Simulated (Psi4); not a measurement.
# HF/def2-TZVP (ints tolerance 1e-08, sweep point 4) run of GeSiH6O (SMILES [OH][GeH2][SiH3]), part 2 of 2

Psi4 1.11. Earlier steps stand in the parts before.

## 3. The doublet anion

Input file geh6osi.in:

```
memory 1.6 GB

molecule molecule1 {
  -1 2
  O     -1.665400     1.003200    -0.854800
  Ge     0.086300     0.899600    -0.495500
  Si     0.525800    -1.010700     0.870400
  H     -1.973400     0.267900    -1.389000
  H      0.873700     0.832100    -1.824400
  H      0.388100     2.226700     0.215900
  H      1.986000    -1.132800     1.128400
  H      0.060100    -2.236200     0.166300
  H     -0.192800    -0.896100     2.165800
  units angstrom
  symmetry c1
}

set basis def2-TZVP
set reference uhf
set puream true
set scf_type direct
set ints_tolerance 1e-08
set maxiter 100

e_tot, wfn = energy('scf', return_wfn=True)
```

Started as:

```
$ psi4 -n 1 geh6osi.in geh6osi.out
```

geh6osi.out:

```text
Psi4 1.11 release

   => Loading Basis Set <=

    Name: DEF2-TZVP
    Role: ORBITAL
    Keyword: BASIS

         ---------------------------------------------------------
                                   SCF
                              UHF Reference
                        1 Threads,   1525 MiB Core
         ---------------------------------------------------------

  ==> Geometry <==

    Molecular point group: c1
    Full point group: C1

    Geometry (in Angstrom), charge = -1, multiplicity = 2:

       Center              X                  Y                   Z               Mass
    ------------   -----------------  -----------------  -----------------  -----------------
         O           -1.629918053481     0.572962945845    -0.649195166184    15.994914619570
         GE           0.121781946519     0.469362945845    -0.289895166184    73.921177761000
         SI           0.561281946519    -1.440937054155     1.076004833816    27.976926534650
         H           -1.937918053481    -0.162337054155    -1.183395166184     1.007825032230
         H            0.909181946519     0.401862945845    -1.618795166184     1.007825032230
         H            0.423581946519     1.796462945845     0.421504833816     1.007825032230
         H            2.021481946519    -1.563037054155     1.334004833816     1.007825032230
         H            0.095581946519    -2.666437054155     0.371904833816     1.007825032230
         H           -0.157318053481    -1.326337054155     2.371404833816     1.007825032230

  Running in c1 symmetry.

  Rotational constants: A =      0.36291  B =      0.09728  C =      0.08173 [cm^-1]
  Rotational constants: A =  10879.73726  B =   2916.50057  C =   2450.19247 [MHz]
  Nuclear repulsion =  271.699821236091680

  Charge       = -1
  Multiplicity = 2
  Electrons    = 61
  Nalpha       = 31
  Nbeta        = 30

  ==> Algorithm <==

  SCF Algorithm Type is DIRECT.
  DIIS enabled.
  MOM disabled.
  Fractional occupation disabled.
  Guess Type is SAD.
  Energy threshold   = 1.00e-06
  Density threshold  = 1.00e-06
  Integral threshold = 1.00e-08

  ==> Primary Basis <==

  Basis Set: DEF2-TZVP
    Blend: DEF2-TZVP
    Number of shells: 64
    Number of basis functions: 152
    Number of Cartesian functions: 169
    Spherical Harmonics?: true
    Max angular momentum: 3

   => Loading Basis Set <=

    Name: (DEF2-TZVP AUX)
    Role: JKFIT
    Keyword: DF_BASIS_SCF

  Starting with a DF guess...

  ==> Integral Setup <==

  DFHelper Memory: AOs need 0.100 GiB; user supplied 1.118 GiB.
  SCF_SUBTYPE=INCORE selected. In-core MEM_DF algorithm will be used.
  Using in-core AOs.

  ==> MemDFJK: Density-Fitted J/K Matrices <==

    J tasked:                   Yes
    K tasked:                   Yes
    wK tasked:                   No
    Memory [MiB]:              1144
    Algorithm:                 Core
    Schwarz Cutoff:           1E-08
    Mask sparsity (%):       8.2497
    Fitting Condition:        1E-10

   => Auxiliary Basis Set <=

  Basis Set: (DEF2-TZVP AUX)
    Blend: DEF2-UNIVERSAL-JKFIT
    Number of shells: 159
    Number of basis functions: 579
    Number of Cartesian functions: 739
    Spherical Harmonics?: true
    Max angular momentum: 5

  Minimum eigenvalue in the overlap matrix is 1.9664363628E-03.
  Reciprocal condition number of the overlap matrix is 3.6465285199E-04.
    Using symmetric orthogonalization.

  ==> Pre-Iterations <==

  SCF Guess: Superposition of Atomic Densities via on-the-fly atomic UHF (no occupation information).

   -------------------------
    Irrep   Nso     Nmo
   -------------------------
     A        152     152
   -------------------------
    Total     152     152
   -------------------------

  ==> Iterations <==

                           Total Energy        Delta E     RMS |[F,P]|

   @DF-UHF iter SAD: -2438.18853121128450   -2.43819e+03   0.00000e+00
   @DF-UHF iter   1: -2441.00316934022021   -2.81464e+00   1.88564e-02 ADIIS/DIIS
   @DF-UHF iter   2: -2441.43100834479810   -4.27839e-01   1.88056e-02 ADIIS/DIIS
   @DF-UHF iter   3: -2442.61777906350744   -1.18677e+00   8.85973e-04 ADIIS/DIIS
   @DF-UHF iter   4: -2442.62704777629460   -9.26871e-03   2.70732e-04 ADIIS/DIIS
   @DF-UHF iter   5: -2442.62877870494458   -1.73093e-03   1.05786e-04 ADIIS/DIIS
   @DF-UHF iter   6: -2442.62939148859732   -6.12784e-04   6.49300e-05 DIIS
   @DF-UHF iter   7: -2442.62978118289766   -3.89694e-04   4.54439e-05 DIIS
   @DF-UHF iter   8: -2442.63017545819685   -3.94275e-04   2.68797e-05 DIIS
   @DF-UHF iter   9: -2442.63039867677344   -2.23219e-04   1.49764e-05 DIIS
   @DF-UHF iter  10: -2442.63047721859675   -7.85418e-05   7.59951e-06 DIIS
   @DF-UHF iter  11: -2442.63049441828252   -1.71997e-05   3.38917e-06 DIIS
   @DF-UHF iter  12: -2442.63049702111584   -2.60283e-06   1.73785e-06 DIIS
   @DF-UHF iter  13: -2442.63049755880820   -5.37692e-07   9.55962e-07 DIIS

  DF guess converged.

  ==> DirectJK: Integral-Direct J/K Matrices <==

    J tasked:                  Yes
    K tasked:                  Yes
    wK tasked:                  No
    Integrals threads:           1
    Screening Type:           CSAM
    Screening Cutoff:        1E-08
    Incremental Fock:           No

   @UHF iter  14: -2442.63056156097400   -2.44263e+03   3.44460e-06 DIIS
   @UHF iter  15: -2442.63056170559594   -1.44622e-07   6.88869e-07 DIIS
  Energy and wave function converged.

  ==> Post-Iterations <==

   @Spin Contamination Metric:   9.623140028E-03
   @S^2 Expected:                7.500000000E-01
   @S^2 Observed:                7.596231400E-01
   @S   Expected:                5.000000000E-01
   @S   Observed:                5.000000000E-01

    Orbital Energies [Eh]
    ---------------------

    Alpha Occupied:

       1A   -405.030356     2A    -68.594116     3A    -51.936420
       4A    -46.024511     5A    -46.024389     6A    -46.024324
       7A    -20.335287     8A     -6.982387     9A     -5.942548
      10A     -4.958917    11A     -4.958874    12A     -4.958114
      13A     -4.049249    14A     -4.048964    15A     -4.048451
      16A     -1.440793    17A     -1.433752    18A     -1.431712
      19A     -1.429816    20A     -1.429455    21A     -1.110668
      22A     -0.571782    23A     -0.508635    24A     -0.424175
      25A     -0.339806    26A     -0.325442    27A     -0.315341
      28A     -0.310899    29A     -0.266377    30A     -0.199154
      31A      0.066214

    Alpha Virtual:

      32A      0.278903    33A      0.297017    34A      0.301232
      35A      0.318675    36A      0.333627    37A      0.355181
      38A      0.364806    39A      0.423402    40A      0.428098
      41A      0.434926    42A      0.465980    43A      0.490736
      44A      0.499936    45A      0.528671    46A      0.591614
      47A      0.602156    48A      0.606474    49A      0.630896
      50A      0.669248    51A      0.670557    52A      0.693346
      53A      0.712802    54A      0.731488    55A      0.752228
      56A      0.778209    57A      0.802052    58A      0.851052
      59A      0.874122    60A      0.905693    61A      0.920731
      62A      0.946728    63A      0.982606    64A      1.005381
      65A      1.062391    66A      1.185415    67A      1.234744
      68A      1.261367    69A      1.265578    70A      1.284353
      71A      1.339315    72A      1.365168    73A      1.386216
      74A      1.408519    75A      1.422314    76A      1.435243
      77A      1.446423    78A      1.459933    79A      1.470451
      80A      1.497631    81A      1.507498    82A      1.534805
      83A      1.568810    84A      1.623897    85A      1.637690
      86A      1.676222    87A      1.689625    88A      1.778553
      89A      1.781089    90A      1.804568    91A      1.874892
      92A      1.936931    93A      1.995499    94A      2.036652
      95A      2.090834    96A      2.191144    97A      2.278897
      98A      2.307247    99A      2.328352   100A      2.340129
     101A      2.356076   102A      2.370514   103A      2.383952
     104A      2.416480   105A      2.433513   106A      2.450734
     107A      2.472378   108A      2.490835   109A      2.663035
     110A      2.731195   111A      2.756661   112A      2.767770
     113A      2.825949   114A      2.836335   115A      2.897524
     116A      2.980343   117A      3.007176   118A      3.118867
     119A      3.124186   120A      3.206975   121A      3.233482
     122A      3.294923   123A      3.329551   124A      3.336705
     125A      3.353008   126A      3.395732   127A      3.477253
     128A      3.521719   129A      3.566667   130A      3.963319
     131A      4.404205   132A      5.050673   133A      5.073354
     134A      5.408400   135A      5.799430   136A      5.820978
     137A      5.870164   138A      5.917785   139A      6.074466
     140A      6.147782   141A      6.438330   142A      6.912633
     143A      6.933331   144A      6.941650   145A      7.071160
     146A      7.132373   147A      7.266537   148A      7.270315
     149A      7.643513   150A      7.727836   151A     11.289620
     152A     45.314327

    Beta Occupied:

       1A   -405.029945     2A    -68.594593     3A    -51.935972
       4A    -46.024265     5A    -46.024024     6A    -46.022884
       7A    -20.328935     8A     -6.981249     9A     -5.943164
      10A     -4.958446    11A     -4.957714    12A     -4.955313
      13A     -4.049738    14A     -4.049428    15A     -4.048661
      16A     -1.435958    17A     -1.433394    18A     -1.431531
      19A     -1.428938    20A     -1.428882    21A     -1.092212
      22A     -0.559804    23A     -0.504141    24A     -0.415888
      25A     -0.319641    26A     -0.318784    27A     -0.305386
      28A     -0.299642    29A     -0.263598    30A     -0.188008

    Beta Virtual:

      31A      0.282519    32A      0.299220    33A      0.304114
      34A      0.312647    35A      0.345108    36A      0.357924
      37A      0.364005    38A      0.380683    39A      0.429071
      40A      0.433963    41A      0.439257    42A      0.474566
      43A      0.506258    44A      0.518653    45A      0.550019
      46A      0.607215    47A      0.609689    48A      0.619813
      49A      0.643306    50A      0.675633    51A      0.677188
      52A      0.701839    53A      0.726244    54A      0.742250
      55A      0.768388    56A      0.789601    57A      0.822230
      58A      0.858254    59A      0.883526    60A      0.914287
      61A      0.928572    62A      0.951010    63A      0.989760
      64A      1.013438    65A      1.068344    66A      1.192426
      67A      1.238282    68A      1.264027    69A      1.277241
      70A      1.288978    71A      1.343922    72A      1.371781
      73A      1.392773    74A      1.412275    75A      1.430532
      76A      1.447392    77A      1.452240    78A      1.462912
      79A      1.474297    80A      1.500479    81A      1.509895
      82A      1.541638    83A      1.572396    84A      1.629306
      85A      1.643700    86A      1.684025    87A      1.693491
      88A      1.780302    89A      1.783402    90A      1.809457
      91A      1.878501    92A      1.939222    93A      2.002302
      94A      2.040907    95A      2.093693    96A      2.194925
      97A      2.280148    98A      2.311320    99A      2.331172
     100A      2.344122   101A      2.358216   102A      2.373403
     103A      2.387660   104A      2.420350   105A      2.436031
     106A      2.454966   107A      2.477129   108A      2.495684
     109A      2.665385   110A      2.734765   111A      2.759991
     112A      2.769431   113A      2.827625   114A      2.842152
     115A      2.898206   116A      2.982075   117A      3.008869
     118A      3.121536   119A      3.127503   120A      3.211432
     121A      3.235957   122A      3.298424   123A      3.332073
     124A      3.340776   125A      3.355059   126A      3.399998
     127A      3.479790   128A      3.524269   129A      3.569731
     130A      3.973521   131A      4.405669   132A      5.052359
     133A      5.074815   134A      5.412930   135A      5.802873
     136A      5.825022   137A      5.873307   138A      5.921261
     139A      6.075849   140A      6.151260   141A      6.441507
     142A      6.915732   143A      6.933874   144A      6.942400
     145A      7.074187   146A      7.135099   147A      7.271915
     148A      7.277579   149A      7.645247   150A      7.731534
     151A     11.289374   152A     45.319732

    Final Occupation by Irrep:
              A
    DOCC [    30 ]
    SOCC [     1 ]
    NA   [    31 ]
    NB   [    30 ]

  @UHF Final Energy: -2442.63056170559594

   => Energetics <=

    Nuclear Repulsion Energy =            271.6998212360916796
    One-Electron Energy =               -3957.9420912342384327
    Two-Electron Energy =                1243.6117082925507020
    Total Energy =                      -2442.6305617055959374

  UHF NO Occupations:
  HONO-2 :   29  A 1.9991101
  HONO-1 :   30  A 1.9970461
  HONO-0 :   31  A 1.0000000
  LUNO+0 :   32  A 0.0029539
  LUNO+1 :   33  A 0.0008899
  LUNO+2 :   34  A 0.0003282
  LUNO+3 :   35  A 0.0002618

Computation Completed

Properties will be evaluated at   0.000000,   0.000000,   0.000000 [a0]

Properties computed using the SCF density matrix

 Multipole Moments:

 ------------------------------------------------------------------------------------
     Multipole            Electronic (a.u.)      Nuclear  (a.u.)        Total (a.u.)
 ------------------------------------------------------------------------------------

 L = 1.  Multiply by 2.5417464519 to convert [e a0] to [Debye]
 Dipole X            :          0.3949683            0.1326905            0.5276588
 Dipole Y            :          7.7656384           -7.7282679            0.0373705
 Dipole Z            :         -4.4846721            4.3283988           -0.1562732
 Magnitude           :                                                    0.5515810

 ------------------------------------------------------------------------------------

	total time  =         12 seconds =       0.20 minutes

    Psi4 run time: 0:00:11.90
```

It took 13 s on 1 thread of AMD EPYC 7B13 (Zen 3), shared host; peak memory 0.32 GiB.

## 4. Summary of results

This closing draws on all 2 parts.

At HF/def2-TZVP (ints tolerance 1e-08, sweep point 4):

```
                                         quantity           value
                    singlet GeSiH6O: total energy  -2442.71419 Eh
                   singlet GeSiH6O: dipole moment          1.75 D
                     singlet GeSiH6O: HOMO energy       -10.70 eV
                     singlet GeSiH6O: LUMO energy         2.69 eV
                   singlet GeSiH6O: HOMO–LUMO gap        13.39 eV
                      doublet anion: total energy  -2442.63056 Eh
doublet anion: HOMO energy (highest over α and β)         1.80 eV
 doublet anion: LUMO energy (lowest over α and β)         7.59 eV
                              doublet anion: ⟨S²⟩           0.760
vertical electron affinity (to the doublet anion)       -2.276 eV
```

**Reading.** The anion lies 2.28 eV (52 kcal/mol) above the neutral: the electron isn't bound at this level, and such a value depends on the basis. Without diffuse functions anions come out too high. Hartree–Fock misses the correlation that binds many anions. The HOMO (doublet anion) lies at positive energy, 1.80 eV: the electron is unbound at this level or held by a compact basis; values depend on the basis.
